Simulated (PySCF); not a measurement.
# From one method to the next for SbI (triplet)

Starting from one script, swap the method and compare what comes out for SbI (triplet).

The runs use PySCF 2.14.0; method and basis as typed in the scripts.

7 further runs of the same task are left out: 1 for a known fault of the program, 6 that didn't finish.

### Step 1. The system as given

SbI (triplet): 2 atoms, charge 0, spin multiplicity 3.

Bond lengths: Sb1–I2 2.675 Å.

### Step 2. The run that the others are compared with

Contents of input.py:

```python
from pyscf import gto, dft

mol = gto.M(
    atom='Sb 0 0 0; I 0 0 2.675',
    basis='lanl2dz',
    ecp={'Sb': 'lanl2dz', 'I': 'lanl2dz'},
    charge=0,
    spin=2,
    symmetry=True,
    verbose=3,
)
mf = dft.UKS(mol, xc='revpbe')
mf.kernel()
mf.dip_moment()
print('orbital energies (hartree):', [e[max(0, n-3):n+3].round(4) for e, n in zip(mf.mo_energy, mol.nelec)])
```

The run is started by

```
$ OMP_NUM_THREADS=1 python input.py
```

Log:

```text
converged SCF energy = -16.832414798225  <S^2> = 2.0024498  2S+1 = 3.0016328
Dipole moment(X, Y, Z, Debye):  0.00000,  0.00000, -1.54644
orbital energies (hartree): [array([-0.2733, -0.1963, -0.1963, -0.1062,  0.2436,  0.2531]), array([-0.2923, -0.2603, -0.2603, -0.1431, -0.1431, -0.087 ])]
```

Run time: 2.2 s. Hardware: 1 thread of Intel Xeon Platinum 8259CL at 2.50GHz, shared host.

It gives: E(SCF) = -16.832415 Eh, ⟨S²⟩ = 2.002, μ = 1.55 D.

The bond length is a typed value, not an optimised one. The triplet is typed in the script; nothing here shows that it is the ground state.

### Step 3. Hse06

Variant 1 changes functional: revpbe → hse06.

input.py, as its differences from that of step 2:

```diff
@@ -11,3 +11,3 @@
 )
-mf = dft.UKS(mol, xc='revpbe')
+mf = dft.UKS(mol, xc='hse06')
 mf.kernel()
```

The run is started by

```
$ OMP_NUM_THREADS=1 python input.py
```

Log:

```text
converged SCF energy = -16.7959277842678  <S^2> = 2.0036758  2S+1 = 3.0024495
Dipole moment(X, Y, Z, Debye):  0.00000,  0.00000, -1.95273
orbital energies (hartree): [array([-0.3024, -0.2222, -0.2222, -0.0969,  0.2588,  0.2659]), array([-0.3106, -0.2834, -0.2834, -0.132 , -0.132 , -0.0754])]
```

Wall time 3.2 s (1 thread of Intel Xeon Platinum 8259CL at 2.50GHz, shared host).

Result: E(SCF) = -16.795928 Eh, ⟨S²⟩ = 2.004, μ = 1.95 D.

### Step 4. MP2 (UHF)

Variant 2 changes step after the SCF: none → mp2; SCF type: UKS → UHF; functional: revpbe → none (Hartree–Fock).

input.py, as its differences from that of step 2:

```diff
@@ -1,2 +1,2 @@
-from pyscf import gto, dft
+from pyscf import gto, scf, mp
 
@@ -11,4 +11,5 @@
 )
-mf = dft.UKS(mol, xc='revpbe')
+mf = scf.UHF(mol)
 mf.kernel()
+mp.MP2(mf).kernel()
 mf.dip_moment()
```

The run is started by

```
$ OMP_NUM_THREADS=1 python input.py
```

Log:

```text
converged SCF energy = -16.4274241988855  <S^2> = 2.0182454  2S+1 = 3.012139
E(UMP2) = -16.4596421679659  E_corr = -0.0322179690804226
E(SCS-UMP2) = -16.4608902808794  E_corr = -0.0334660819939386
Dipole moment(X, Y, Z, Debye):  0.00000,  0.00000, -2.86490
orbital energies (hartree): [array([-0.4044, -0.3263, -0.3263,  0.0193,  0.3893,  0.3893]), array([-0.3836, -0.3776, -0.3776,  0.0032,  0.0032,  0.0539])]
```

Run time: 0.99 s. Hardware: 1 thread of Intel Xeon Platinum 8259CL at 2.50GHz, shared host.

Outcome: E(SCF) = -16.427424 Eh, E(MP2) − E(SCF) = -0.03222 Eh, ⟨S²⟩ = 2.018, μ = 2.86 D (of the SCF density).

### Step 5. TDA

Variant 3 changes step after the SCF: none → tda; number of roots: none → 8.

input.py, as its differences from that of step 2:

```diff
@@ -1,2 +1,2 @@
-from pyscf import gto, dft
+from pyscf import gto, dft, tdscf
 
@@ -13,2 +13,6 @@
 mf.kernel()
+td = tdscf.TDA(mf)
+td.nstates = 8
+td.kernel()
+td.analyze(verbose=3)
 mf.dip_moment()
```

The run is started by

```
$ OMP_NUM_THREADS=1 python input.py
```

Log:

```text
converged SCF energy = -16.832414798225  <S^2> = 2.0024498  2S+1 = 3.0016328
Excitation energies (eV)
[2.49040103 2.49040103 3.13436278 3.13436343 3.18852178 3.65243964
 4.05455084 4.05455084]

** Excitation energies and oscillator strengths **
Excited State   1:  E1x      2.49040 eV    497.85 nm  f=0.0000
Excited State   2:  E1y      2.49040 eV    497.85 nm  f=0.0000
Excited State   3:   A1      3.13436 eV    395.56 nm  f=0.0000
Excited State   4:  ???      3.13436 eV    395.56 nm  f=0.0000
Excited State   5:  ???      3.18852 eV    388.85 nm  f=0.0000
Excited State   6:   A1      3.65244 eV    339.46 nm  f=0.0545
Excited State   7:  E1x      4.05455 eV    305.79 nm  f=0.0102
Excited State   8:  E1y      4.05455 eV    305.79 nm  f=0.0102
Dipole moment(X, Y, Z, Debye):  0.00000,  0.00000, -1.54644
orbital energies (hartree): [array([-0.2733, -0.1963, -0.1963, -0.1062,  0.2436,  0.2531]), array([-0.2923, -0.2603, -0.2603, -0.1431, -0.1431, -0.087 ])]
```

It took 5.3 s on 1 thread of Intel Xeon Platinum 8259CL at 2.50GHz, shared host.

Outcome: E(SCF) = -16.832415 Eh (no change), ⟨S²⟩ = 2.002, μ = 1.55 D, excitations 2.49, 2.49, 3.13, 3.13, 3.19 eV.

The absorption lines that the run found.

excitation energy (eV) (relative intensity): 3.65 (100), 4.05 (37)

### Step 6. O3lyp

Variant 4 changes functional: revpbe → o3lyp.

input.py, as its differences from that of step 2:

```diff
@@ -11,3 +11,3 @@
 )
-mf = dft.UKS(mol, xc='revpbe')
+mf = dft.UKS(mol, xc='o3lyp')
 mf.kernel()
```

The run is started by

```
$ OMP_NUM_THREADS=1 python input.py
```

Log:

```text
converged SCF energy = -16.8042546071203  <S^2> = 2.0032341  2S+1 = 3.0021553
Dipole moment(X, Y, Z, Debye):  0.00000,  0.00000, -1.74037
orbital energies (hartree): [array([-0.2892, -0.2103, -0.2103, -0.0914,  0.2608,  0.2736]), array([-0.3031, -0.2738, -0.2738, -0.1316, -0.1316, -0.0722])]
```

Wall time 1.9 s (1 thread of Intel Xeon Platinum 8259CL at 2.50GHz, shared host).

This run: E(SCF) = -16.804255 Eh, ⟨S²⟩ = 2.003, μ = 1.74 D.

### Step 7. All runs together

```csv
run,E(SCF) (hartree),from base (eV),SCF dipole (D),after the SCF
base,-16.832415,0,1.55,n/a
hse06,-16.795928,not comparable,1.95,n/a
MP2 (UHF),-16.427424,not comparable,2.86,MP2 correlation -0.877 eV
TDA,-16.832415,0.0000,1.55,lowest root found 2.49 eV
o3lyp,-16.804255,not comparable,1.74,n/a
```

Wall time on 1 thread of Intel Xeon Platinum 8259CL at 2.50GHz, shared host, start-up included: base 2.2 s; hse06 3.2 s; MP2 (UHF) 0.99 s; TDA 5.3 s; o3lyp 1.9 s.

A lower total energy from another functional means nothing by itself.
